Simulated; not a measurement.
# CuH2, CuH4, CuH6 and more: relaxing the atoms and harmonic vibrations

The task, for CuH2, CuH4, CuH6 and more: 11 runs in a chain (relaxing the atoms and harmonic vibrations).

Method: DFT wB97X-V, Gaussian basis def2-TZVPP, and further levels as typed in the inputs.

### 1 Starting point

Bond lengths: Cu1–H2 1.793 Å, Cu1–H3 1.793 Å. Angles: H2–Cu1–H3 25.1°.

As a file:

```xyz
3

Cu    0.0000    0.0000    0.0000
H    -0.3344    0.2007    1.7500
H     0.3344   -0.2007    1.7500
```

### 2 Relaxing the atoms: CuH2, charge +1

input.yaml reads:

```yaml
relax:
  f_tol: 0.001
  max_steps: 200
crystal:
  periodic: [false, false, false]
  atoms:
    - { symbol: Cu, position_ang: [0.0, 0.0, 0.0] }
    - { symbol: H, position_ang: [-0.334422, 0.200653, 1.75] }
    - { symbol: H, position_ang: [0.334422, -0.200653, 1.75] }
total_charge: 1
basis:
  gaussian: { orbitals: def2-TZVPP }
hamiltonian:
  xc: { name: wB97X-V }
```

Started as:

```
dft run input.yaml --threads 4 --pin off --max-ram 12288MiB --backend cpu --events-out ev --progress --plain --runs-dir out
```

The log of the run, shortened:

```text
Warning: RAYON_NUM_THREADS=4 ignored (pool sized by the plan → 4); use --threads N
[...]
Functional definition: wB97X-V
[...]
      + integral(e_c_pw_opposite_spin*poly(b97_u_opposite, cos0, cos1)) + vv10(b, c)
678 factors; their error is unknown
111 factors; integrals over basis functions are off by at most 6.4e-5 eV
[...]
mean field -44660.56056598 eV, -1641.2453287845 hartree, gradient 3.4e-5 eV, S^2 0.000000; 0 other end points of the search recorded, 0 dependent functions left out
[...]
reference -44660.56056435 eV, -1641.2453287245 hartree; 15, 15 occupied and 77, 77 virtual orbitals, 678 factors
[...]
678 factors; their error is unknown
111 factors; integrals over basis functions are off by at most 6.3e-5 eV
[...]
mean field -44660.56351742 eV, -1641.2454372480 hartree, gradient 3.0e-5 eV, S^2 0.000000; 1 other end points of the search recorded, 0 dependent functions left out
[...]
reference -44660.56351579 eV, -1641.2454371881 hartree; 15, 15 occupied and 77, 77 virtual orbitals, 678 factors
Total energy: -44660.56351579 eV, -1641.2454371881 hartree
Atom 0 at    -0.000000     0.000000     0.024518 Å, force    -0.000000    -0.000000     0.000066 eV/Å
Atom 1 at    -0.336565     0.201939     1.737741 Å, force    -0.000129     0.000077    -0.000033 eV/Å
Atom 2 at     0.336565    -0.201939     1.737741 Å, force     0.000129    -0.000077    -0.000033 eV/Å
Dipole moment:     0.000000     0.000000     0.069437 e Å
```

Run time: 6.4 s. Hardware: 4 threads of Arm Neoverse V2, shared host; peak memory 0.19 GiB.

Step by step:

| step | E - E(step 1) (eV) | largest force component (eV/Å) |
| --- | --- | --- |
| 1 | 0.0000 | 0.1458 |
| 2 | -0.0017 | 0.0991 |
| 3 | -0.0029 | 0.0281 |
| 4 | -0.0030 | 0.0079 |
| 5 | -0.0030 | 0.0001 |

Step 1 is the start.

Before: Bond lengths: Cu1–H2 1.793 Å, Cu1–H3 1.793 Å. Angles: H2–Cu1–H3 25.1°.

After: Bond lengths: Cu1–H2 1.758 Å, Cu1–H3 1.758 Å. Angles: H2–Cu1–H3 25.8°.

### 3 Harmonic vibrations

It takes the final geometry of step 2.

input.yaml reads:

```yaml
crystal:
  periodic: [false, false, false]
  atoms:
    - { symbol: Cu, position_ang: [0.0, 0.0, 0.02451823] }
    - { symbol: H, position_ang: [-0.33656524, 0.20193894, 1.73774089] }
    - { symbol: H, position_ang: [0.33656524, -0.20193894, 1.73774089] }
total_charge: 1
basis:
  gaussian: { orbitals: def2-TZVPP }
hamiltonian:
  xc: { name: wB97X-V }
phonons: {}
```

Started as:

```
dft run input.yaml --threads 4 --pin off --max-ram 12288MiB --backend cpu --events-out ev --progress --plain --runs-dir out
```

The log of the run, shortened:

```text
Warning: RAYON_NUM_THREADS=4 ignored (pool sized by the plan → 4); use --threads N
[...]
[... 1 set-up line as earlier in the session ...]
[...]
      + integral(e_c_pw_opposite_spin*poly(b97_u_opposite, cos0, cos1)) + vv10(b, c)
678 factors; their error is unknown
111 factors; integrals over basis functions are off by at most 6.3e-5 eV
[...]
Total energy: -44660.56351579 eV, -1641.2454371881 hartree
Atom 0 at     0.000000     0.000000     0.024518 Å, force    -0.000000    -0.000000     0.000064 eV/Å
Atom 1 at    -0.336565     0.201939     1.737741 Å, force    -0.000134     0.000080    -0.000032 eV/Å
Atom 2 at     0.336565    -0.201939     1.737741 Å, force     0.000134    -0.000080    -0.000032 eV/Å
Dipole moment:     0.000000    -0.000000     0.069436 e Å
Vibrations: 793.63 1112.88 3849.47 cm⁻¹, zero-point energy 0.356826 eV
```

It took 5.2 s on 4 threads of Arm Neoverse V2, shared host; peak memory 0.19 GiB.

Harmonic frequencies from the force constants, with rigid motions projected out (i: imaginary):

| mode | cm⁻¹ |
| --- | --- |
| 1 | 794 |
| 2 | 1113 |
| 3 | 3850 |

### 4 Relaxing the atoms: PBE, Gaussian basis def2-TZVPP

It takes the final geometry of step 2.

input.yaml, as its differences from that of step 3:

```diff
@@ -1 +1,4 @@
+relax:
+  f_tol: 0.001
+  max_steps: 200
 crystal:
@@ -10,3 +13,2 @@
 hamiltonian:
-  xc: { name: wB97X-V }
-phonons: {}
+  xc: pbe
```

Started as:

```
dft run input.yaml --threads 4 --pin off --max-ram 12288MiB --backend cpu --events-out ev --progress --plain --runs-dir out
```

The log of the run, shortened:

```text
Warning: RAYON_NUM_THREADS=4 ignored (pool sized by the plan → 4); use --threads N
[...]
Functional definition: PBE
[...]
623 factors; their error is unknown
[...]
mean field -44657.88334594 eV, -1641.1469427627 hartree, gradient 2.1e-5 eV, S^2 0.000000; 0 other end points of the search recorded, 0 dependent functions left out
[...]
reference -44657.88337987 eV, -1641.1469440096 hartree; 15, 15 occupied and 77, 77 virtual orbitals, 623 factors
[...]
reference -44657.90504656 eV, -1641.1477402459 hartree; 15, 15 occupied and 77, 77 virtual orbitals, 623 factors
Total energy: -44657.90504656 eV, -1641.1477402459 hartree
Atom 0 at     0.000000    -0.000000     0.076749 Å, force    -0.000000     0.000000    -0.000274 eV/Å
Atom 1 at    -0.349097     0.209458     1.711625 Å, force     0.000082    -0.000049     0.000137 eV/Å
Atom 2 at     0.349097    -0.209458     1.711625 Å, force    -0.000082     0.000049     0.000137 eV/Å
Dipole moment:     0.000000    -0.000000     0.067995 e Å
```

Wall time 1.7 s (4 threads of Arm Neoverse V2, shared host); peak memory 0.14 GiB.

Relaxation path:

| step | E - E(step 1) (eV) | largest force component (eV/Å) |
| --- | --- | --- |
| 1 | 0.0000 | 0.4457 |
| 2 | -0.0140 | 0.2617 |
| 3 | -0.0199 | 0.1544 |
| 4 | -0.0217 | 0.0003 |

Step 1 is the start.

Before: Bond lengths: Cu1–H2 1.758 Å, Cu1–H3 1.758 Å. Angles: H2–Cu1–H3 25.8°.

After: Bond lengths: Cu1–H2 1.685 Å, Cu1–H3 1.685 Å. Angles: H2–Cu1–H3 28.0°.

### 5 Relaxing the atoms: CuH4, wB97X-V, Gaussian basis def2-TZVPP

input.yaml reads:

```yaml
relax:
  f_tol: 0.001
  max_steps: 200
crystal:
  periodic: [false, false, false]
  atoms:
    - { symbol: Cu, position_ang: [0.0, 0.0, 0.0] }
    - { symbol: H, position_ang: [-0.334422, 0.200653, 1.75] }
    - { symbol: H, position_ang: [0.334422, -0.200653, 1.75] }
    - { symbol: H, position_ang: [0.334422, -0.200653, -1.75] }
    - { symbol: H, position_ang: [-0.334422, 0.200653, -1.75] }
total_charge: 1
basis:
  gaussian: { orbitals: def2-TZVPP }
hamiltonian:
  xc: { name: wB97X-V }
```

Started as:

```
dft run input.yaml --threads 4 --pin off --max-ram 12288MiB --backend cpu --events-out ev --progress --plain --runs-dir out
```

The log of the run, shortened:

```text
Warning: RAYON_NUM_THREADS=4 ignored (pool sized by the plan → 4); use --threads N
[...]
[... 1 set-up line as earlier in the session ...]
[...]
      + integral(e_c_pw_opposite_spin*poly(b97_u_opposite, cos0, cos1)) + vv10(b, c)
796 factors; their error is unknown
153 factors; integrals over basis functions are off by at most 3.1e-5 eV
[...]
Atom 0 at    -0.000000    -0.000000     0.000000 Å, force    -0.000000     0.000000    -0.000000 eV/Å
Atom 1 at    -0.335539     0.201323     1.707307 Å, force     0.000401    -0.000241    -0.000310 eV/Å
Atom 2 at     0.335539    -0.201323     1.707307 Å, force    -0.000401     0.000241    -0.000310 eV/Å
Atom 3 at     0.335539    -0.201323    -1.707307 Å, force    -0.000401     0.000241     0.000310 eV/Å
Atom 4 at    -0.335539     0.201323    -1.707307 Å, force     0.000401    -0.000241     0.000310 eV/Å
Dipole moment:    -0.000000     0.000000    -0.000000 e Å
```

It took 8.6 s on 4 threads of Arm Neoverse V2, shared host; peak memory 0.26 GiB.

The steps of the relaxation:

| step | E - E(step 1) (eV) | largest force component (eV/Å) |
| --- | --- | --- |
| 1 | 0.0000 | 0.1032 |
| 2 | -0.0061 | 0.0629 |
| 3 | -0.0092 | 0.0066 |
| 4 | -0.0093 | 0.0004 |

Step 1 is the start.

Before: Bond lengths: Cu1–H2 1.793 Å, Cu1–H3 1.793 Å, Cu1–H4 1.793 Å, Cu1–H5 1.793 Å. Angles: H2–Cu1–H3 25.1°, H2–Cu1–H4 180.0°, H2–Cu1–H5 154.9°, H3–Cu1–H4 154.9°, H3–Cu1–H5 180.0°, H4–Cu1–H5 25.1°.

After: Bond lengths: Cu1–H2 1.752 Å, Cu1–H3 1.752 Å, Cu1–H4 1.752 Å, Cu1–H5 1.752 Å. Angles: H2–Cu1–H3 25.8°, H2–Cu1–H4 180.0°, H2–Cu1–H5 154.2°, H3–Cu1–H4 154.2°, H3–Cu1–H5 180.0°, H4–Cu1–H5 25.8°.

### 6 Harmonic vibrations

It takes the final geometry of step 5.

input.yaml reads:

```yaml
crystal:
  periodic: [false, false, false]
  atoms:
    - { symbol: Cu, position_ang: [0.0, 0.0, 0.0] }
    - { symbol: H, position_ang: [-0.335539, 0.2013232, 1.70730667] }
    - { symbol: H, position_ang: [0.335539, -0.2013232, 1.70730667] }
    - { symbol: H, position_ang: [0.335539, -0.2013232, -1.70730667] }
    - { symbol: H, position_ang: [-0.335539, 0.2013232, -1.70730667] }
total_charge: 1
basis:
  gaussian: { orbitals: def2-TZVPP }
hamiltonian:
  xc: { name: wB97X-V }
phonons: {}
```

Started as:

```
dft run input.yaml --threads 4 --pin off --max-ram 12288MiB --backend cpu --events-out ev --progress --plain --runs-dir out
```

The log of the run, shortened:

```text
Warning: RAYON_NUM_THREADS=4 ignored (pool sized by the plan → 4); use --threads N
[...]
[... 1 set-up line as earlier in the session ...]
[...]
      + integral(e_c_pw_opposite_spin*poly(b97_u_opposite, cos0, cos1)) + vv10(b, c)
796 factors; their error is unknown
153 factors; integrals over basis functions are off by at most 2.6e-5 eV
[...]
mean field -44693.28042276 eV, -1642.4477613430 hartree, gradient 1.9e-5 eV, S^2 0.000000; 0 other end points of the search recorded, 0 dependent functions left out
[...]
WARN: phonons: modes at or below zero, which the zero-point energy, F, S and C_V leave out: 1, the lowest at -176.63 cm⁻¹. A minimum has none, and a first-order saddle one
[...]
Atom 0 at     0.000000     0.000000     0.000000 Å, force    -0.000000     0.000000    -0.000000 eV/Å
Atom 1 at    -0.335539     0.201323     1.707307 Å, force     0.000401    -0.000241    -0.000311 eV/Å
Atom 2 at     0.335539    -0.201323     1.707307 Å, force    -0.000401     0.000241    -0.000311 eV/Å
Atom 3 at     0.335539    -0.201323    -1.707307 Å, force    -0.000401     0.000241     0.000311 eV/Å
Atom 4 at    -0.335539     0.201323    -1.707307 Å, force     0.000401    -0.000241     0.000311 eV/Å
Dipole moment:    -0.000000     0.000000    -0.000000 e Å
Vibrations: -176.63 133.70 241.36 816.56 861.77 1155.79 1158.68 3880.58 3896.60 cm⁻¹, zero-point energy 0.752896 eV
```

It took 8.1 s on 4 threads of Arm Neoverse V2, shared host; peak memory 0.26 GiB.

Harmonic frequencies from the force constants, with rigid motions projected out (i: imaginary):

| mode | cm⁻¹ |
| --- | --- |
| 1 | 177i |
| 2 | 134 |
| 3 | 241 |
| 4 | 817 |
| 5 | 862 |
| 6 | 1156 |
| 7 | 1159 |
| 8 | 3881 |
| 9 | 3897 |

### 7 Relaxing the atoms: PBE, Gaussian basis def2-TZVPP

It takes the final geometry of step 5.

input.yaml, as its differences from that of step 6:

```diff
@@ -1 +1,4 @@
+relax:
+  f_tol: 0.001
+  max_steps: 200
 crystal:
@@ -12,3 +15,2 @@
 hamiltonian:
-  xc: { name: wB97X-V }
-phonons: {}
+  xc: pbe
```

Started as:

```
dft run input.yaml --threads 4 --pin off --max-ram 12288MiB --backend cpu --events-out ev --progress --plain --runs-dir out
```

The log of the run, shortened:

```text
Warning: RAYON_NUM_THREADS=4 ignored (pool sized by the plan → 4); use --threads N
[...]
[... 1 set-up line as earlier in the session ...]
[...]
741 factors; their error is unknown
[...]
mean field -44690.64286241 eV, -1642.3508327877 hartree, gradient 4.4e-5 eV, S^2 0.000000; 0 other end points of the search recorded, 0 dependent functions left out
[...]
reference -44690.64290640 eV, -1642.3508344043 hartree; 16, 16 occupied and 104, 104 virtual orbitals, 741 factors
[...]
Atom 0 at     0.000000    -0.000000    -0.000000 Å, force    -0.000000     0.000000    -0.000000 eV/Å
Atom 1 at    -0.344347     0.206608     1.658447 Å, force     0.000461    -0.000277     0.000589 eV/Å
Atom 2 at     0.344347    -0.206608     1.658447 Å, force    -0.000461     0.000277     0.000589 eV/Å
Atom 3 at     0.344347    -0.206608    -1.658447 Å, force    -0.000461     0.000277    -0.000589 eV/Å
Atom 4 at    -0.344347     0.206608    -1.658447 Å, force     0.000461    -0.000277    -0.000589 eV/Å
Dipole moment:     0.000000     0.000000    -0.000000 e Å
```

Wall time 2.6 s (4 threads of Arm Neoverse V2, shared host); peak memory 0.18 GiB.

Relaxation path:

| step | energy from step 1 (eV) | largest force component (eV/Å) |
| --- | --- | --- |
| 1 | 0.0000 | 0.3894 |
| 2 | -0.0177 | 0.0884 |
| 3 | -0.0228 | 0.0223 |
| 4 | -0.0231 | 0.0006 |

Step 1 is the start.

Before: Bond lengths: Cu1–H2 1.752 Å, Cu1–H3 1.752 Å, Cu1–H4 1.752 Å, Cu1–H5 1.752 Å. Angles: H2–Cu1–H3 25.8°, H2–Cu1–H4 180.0°, H2–Cu1–H5 154.2°, H3–Cu1–H4 154.2°, H3–Cu1–H5 180.0°, H4–Cu1–H5 25.8°.

After: Bond lengths: Cu1–H2 1.706 Å, Cu1–H3 1.706 Å, Cu1–H4 1.706 Å, Cu1–H5 1.706 Å. Angles: H2–Cu1–H3 27.2°, H2–Cu1–H4 180.0°, H2–Cu1–H5 152.8°, H3–Cu1–H4 152.8°, H3–Cu1–H5 180.0°, H4–Cu1–H5 27.2°.

### 8 Relaxing the atoms: CuH6, wB97X-V, Gaussian basis def2-TZVPP

input.yaml reads:

```yaml
relax:
  f_tol: 0.001
  max_steps: 200
crystal:
  periodic: [false, false, false]
  atoms:
    - { symbol: Cu, position_ang: [0.0, 0.0, 0.0] }
    - { symbol: H, position_ang: [1.75, -0.331865, 0.204855] }
    - { symbol: H, position_ang: [1.75, 0.331865, -0.204855] }
    - { symbol: H, position_ang: [-0.589154, 1.680578, -0.207741] }
    - { symbol: H, position_ang: [-1.160846, 1.350511, 0.207741] }
    - { symbol: H, position_ang: [-1.212725, -1.320559, 0.004722] }
    - { symbol: H, position_ang: [-0.537275, -1.71053, -0.004722] }
total_charge: 1
basis:
  gaussian: { orbitals: def2-TZVPP }
hamiltonian:
  xc: { name: wB97X-V }
```

Started as:

```
dft run input.yaml --threads 4 --pin off --max-ram 12288MiB --backend cpu --events-out ev --progress --plain --runs-dir out
```

The log of the run, shortened:

```text
Warning: RAYON_NUM_THREADS=4 ignored (pool sized by the plan → 4); use --threads N
[...]
[... 1 set-up line as earlier in the session ...]
[...]
      + integral(e_c_pw_opposite_spin*poly(b97_u_opposite, cos0, cos1)) + vv10(b, c)
914 factors; their error is unknown
195 factors; integrals over basis functions are off by at most 3.7e-5 eV
[...]
Atom 2 at     1.724889     0.391299    -0.039835 Å, force    -0.000440     0.000532     0.000214 eV/Å
Atom 3 at    -0.523589     1.689445    -0.038555 Å, force     0.000540    -0.000085     0.000218 eV/Å
Atom 4 at    -1.202089     1.297681    -0.015860 Å, force    -0.000630     0.000103     0.000020 eV/Å
Atom 5 at    -1.201442    -1.297182     0.055843 Å, force    -0.000281    -0.000040     0.000165 eV/Å
Atom 6 at    -0.522630    -1.689092     0.055456 Å, force     0.000104    -0.000286     0.000165 eV/Å
Dipole moment:     0.000008     0.000015    -0.000121 e Å
```

Wall time 23 s (4 threads of Arm Neoverse V2, shared host); peak memory 0.36 GiB.

Step by step:

```
step  energy from step 1 (eV)  largest force component (eV/Å)
   1                   0.0000                          0.0601
   2                  -0.0072                          0.0737
   3                   0.0757                          1.4833
   4                  -0.0208                          0.1628
   5                  -0.0333                          0.0275
   6                  -0.0338                          0.0240
   7                  -0.0338                          0.0013
   8                  -0.0338                          0.0008
```

Step 1 is the start. Step 3 was tried and not accepted.

Before: Bond lengths: Cu1–H2 1.793 Å, Cu1–H3 1.793 Å, Cu1–H4 1.793 Å, Cu1–H5 1.793 Å, Cu1–H6 1.793 Å, Cu1–H7 1.793 Å. Angles (14 of 15 angles, heavy atoms first): H2–Cu1–H3 25.1°, H2–Cu1–H4 120.5°, H2–Cu1–H5 139.3°, H2–Cu1–H6 121.6°, H2–Cu1–H7 96.7°, H3–Cu1–H4 97.7°, H3–Cu1–H5 120.4°, H3–Cu1–H6 142.8°, H3–Cu1–H7 118.0°, H4–Cu1–H5 25.1°, H4–Cu1–H6 117.9°, H4–Cu1–H7 142.7°, H5–Cu1–H6 96.7°, H5–Cu1–H7 121.7°.

After: Bond lengths: Cu1–H2 1.769 Å, Cu1–H3 1.769 Å, Cu1–H4 1.769 Å, Cu1–H5 1.769 Å, Cu1–H6 1.769 Å, Cu1–H7 1.769 Å. Angles (14 of 15 angles, heavy atoms first): H2–Cu1–H3 25.6°, H2–Cu1–H4 120.0°, H2–Cu1–H5 145.6°, H2–Cu1–H6 120.0°, H2–Cu1–H7 94.4°, H3–Cu1–H4 94.4°, H3–Cu1–H5 120.0°, H3–Cu1–H6 145.6°, H3–Cu1–H7 120.0°, H4–Cu1–H5 25.6°, H4–Cu1–H6 120.0°, H4–Cu1–H7 145.6°, H5–Cu1–H6 94.4°, H5–Cu1–H7 120.0°.

### 9 Harmonic vibrations

It takes the final geometry of step 8.

input.yaml reads:

```yaml
crystal:
  periodic: [false, false, false]
  atoms:
    - { symbol: Cu, position_ang: [1.806e-05, 3.687e-05, 0.00049354] }
    - { symbol: H, position_ang: [1.72484347, -0.39218773, -0.01754196] }
    - { symbol: H, position_ang: [1.72488882, 0.39129896, -0.03983507] }
    - { symbol: H, position_ang: [-0.52358867, 1.68944478, -0.03855545] }
    - { symbol: H, position_ang: [-1.2020894, 1.29768125, -0.0158598] }
    - { symbol: H, position_ang: [-1.20144215, -1.29718213, 0.05584308] }
    - { symbol: H, position_ang: [-0.52263013, -1.68909201, 0.05545565] }
total_charge: 1
basis:
  gaussian: { orbitals: def2-TZVPP }
hamiltonian:
  xc: { name: wB97X-V }
phonons: {}
```

Started as:

```
dft run input.yaml --threads 4 --pin off --max-ram 12288MiB --backend cpu --events-out ev --progress --plain --runs-dir out
```

The log of the run, shortened:

```text
Warning: RAYON_NUM_THREADS=4 ignored (pool sized by the plan → 4); use --threads N
[...]
[... 1 set-up line as earlier in the session ...]
[...]
      + integral(e_c_pw_opposite_spin*poly(b97_u_opposite, cos0, cos1)) + vv10(b, c)
914 factors; their error is unknown
195 factors; integrals over basis functions are off by at most 3.2e-5 eV
[...]
reference -44725.71804526 eV, -1643.6398219827 hartree; 17, 17 occupied and 131, 131 virtual orbitals, 914 factors
[...]
914 factors; their error is unknown
195 factors; integrals over basis functions are off by at most 3.2e-5 eV
mean field -44725.71804389 eV, -1643.6398219323 hartree, gradient 1.2e-6 eV, S^2 0.000000; 0 other end points of the search recorded, 0 dependent functions left out
[...]
reference -44725.71804221 eV, -1643.6398218706 hartree; 17, 17 occupied and 131, 131 virtual orbitals, 914 factors
[...]
914 factors; their error is unknown
```

### 10 The log goes on: c3-vib

The log, continued, shortened:

```text
195 factors; integrals over basis functions are off by at most 3.2e-5 eV
mean field -44725.71807463 eV, -1643.6398230621 hartree, gradient 1.5e-6 eV, S^2 0.000000; 0 other end points of the search recorded, 0 dependent functions left out
[...]
reference -44725.71807295 eV, -1643.6398230004 hartree; 17, 17 occupied and 131, 131 virtual orbitals, 914 factors
[...]
914 factors; their error is unknown
[...]
Atom 4 at    -1.202089     1.297681    -0.015860 Å, force    -0.000645     0.000076     0.000017 eV/Å
Atom 5 at    -1.201442    -1.297182     0.055843 Å, force    -0.000204    -0.000030     0.000165 eV/Å
Atom 6 at    -0.522630    -1.689092     0.055456 Å, force     0.000048    -0.000203     0.000165 eV/Å
Dipole moment:     0.000009     0.000016    -0.000121 e Å
Vibrations: 259.95 263.16 263.24 319.09 331.25 332.19 783.24 783.28 786.67 1130.47 1130.66 1134.18 3853.43 3856.37 3856.54 cm⁻¹, zero-point energy 1.183038 eV
```

Wall time 68 s (4 threads of Arm Neoverse V2, shared host); peak memory 0.36 GiB.

Harmonic frequencies from the force constants, with rigid motions projected out (i: imaginary):

| mode | cm⁻¹ |
| --- | --- |
| 1 | 260 |
| 2 | 263 |
| 3 | 263 |
| 4 | 319 |
| 5 | 331 |
| 6 | 332 |
| 7 | 783 |
| 8 | 783 |
| 9 | 787 |
| 10 | 1131 |
| 11 | 1131 |
| 12 | 1134 |
| 13 | 3854 |
| 14 | 3857 |
| 15 | 3857 |

(Part 1 of 3 ends here.)
